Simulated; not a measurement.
Task: a ladder of methods at one geometry of C2H6O2Si, SMILES C=CO[SiH2]O, with the DFT code, driven from Python. Give the script and its output. Settings (for the species named): r2SCAN, cc-pVDZ basis, multiplicity 1. The script varies functional: r2scan, cam_b3lyp, pbe0, blyp, lda, hse06.

```
atom    x (Å)    y (Å)    z (Å)
   C  -0.2814   2.1636   0.4022
   C  -0.0130   1.0138  -0.1181
   O   0.1524  -0.0718   0.6760
  Si   0.6451  -1.5453   0.0404
   O  -0.6993  -2.1074  -0.8868
   H  -0.4805   3.0834  -0.2555
   H  -0.4176   2.3488   1.4644
   H   0.1503   0.8782  -1.1900
   H   0.8184  -2.5107   1.1753
   H   1.7741  -1.4434  -0.7925
   H  -1.5831  -1.8662  -0.4947
```

`methods.py`
```python
# -*- coding: utf-8 -*-
"""One geometry of C2H6O2Si, method by method."""

from pathlib import Path

import dft as az
import numpy as np

params = {
    "basis": "cc-pVDZ",
}

geometry_ang = [
    ("C", (-0.2814, 2.1636, 0.4022)),
    ("C", (-0.013, 1.0138, -0.1181)),
    ("O", (0.1524, -0.0718, 0.676)),
    ("Si", (0.6451, -1.5453, 0.0404)),
    ("O", (-0.6993, -2.1074, -0.8868)),
    ("H", (-0.4805, 3.0834, -0.2555)),
    ("H", (-0.4176, 2.3488, 1.4644)),
    ("H", (0.1503, 0.8782, -1.19)),
    ("H", (0.8184, -2.5107, 1.1753)),
    ("H", (1.7741, -1.4434, -0.7925)),
    ("H", (-1.5831, -1.8662, -0.4947)),
]
mol = az.Crystal.molecule()
for symbol, xyz in geometry_ang:
    mol = mol.atom(symbol, xyz)

base = mol.calculation().basis(gaussian=params["basis"])

print("functional    E (Ha)        dipole (D)   HOMO (eV)  LUMO (eV)")
for name in ["r2scan", "cam_b3lyp", "pbe0", "blyp", "lda", "hse06"]:
    data = base.functional(name).forces().orbitals().run(threads=1, runs_dir="runs").report
    lines = Path(data["orbitals_path"]).read_text().splitlines()
    field_of = lambda key: [line.split("=")[1].strip() for line in lines if line.startswith(key)]
    orbitals = [(27.211386 * float(e), s, float(n)) for e, s, n in zip(field_of("Ene="), field_of("Spin="), field_of("Occup="))]
    homo = max(e for e, _, n in orbitals if n > 0.5)
    lumo = min(e for e, _, n in orbitals if n < 0.5)
    dipole = 4.803205 * np.linalg.norm(data["charge_distribution"]["dipole_moment_e_ang"])
    print(f"{name:10s} {data['free_energy_ev'] / 27.211386246:14.6f} {dipole:9.3f} {homo:11.3f} {lumo:10.3f}")
```

```console
$ python methods.py
functional    E (Ha)        dipole (D)   HOMO (eV)  LUMO (eV)
r2scan        -519.647489     0.271      -5.948     -0.002
cam_b3lyp     -519.704564     0.309      -8.251      1.803
pbe0          -519.415802     0.288      -6.929      0.680
blyp          -519.718072     0.227      -5.483     -0.142
lda           -516.796719     0.309      -5.824     -0.507
hse06         -519.398177     0.290      -6.526      0.298
```

Total energies depend on the basis set; only differences at equal settings carry meaning. The geometry is a force-field or estimated start, not a minimum of this method, and the basis set is short of its limit. A lower total doesn't mark the better method: functionals have no common bound, and MP2 and coupled cluster aren't variational. Levels such as HOMO and LUMO are orbital energies: with these approximate functionals they aren't the ionisation energy and electron affinity, and their gap isn't the fundamental gap. For Al to Cl the sets with a tight d function, cc-pV(X+d)Z, are usual. hse06 follows the composition of plane-wave codes, whose totals differ by tens of mHa, up to about 0.1 Ha, from the form usual in Gaussian-basis programs (wpbeh). Timing: 23 s on 1 thread of Arm Neoverse V2, on a shared host, peak memory 0.32 GiB.
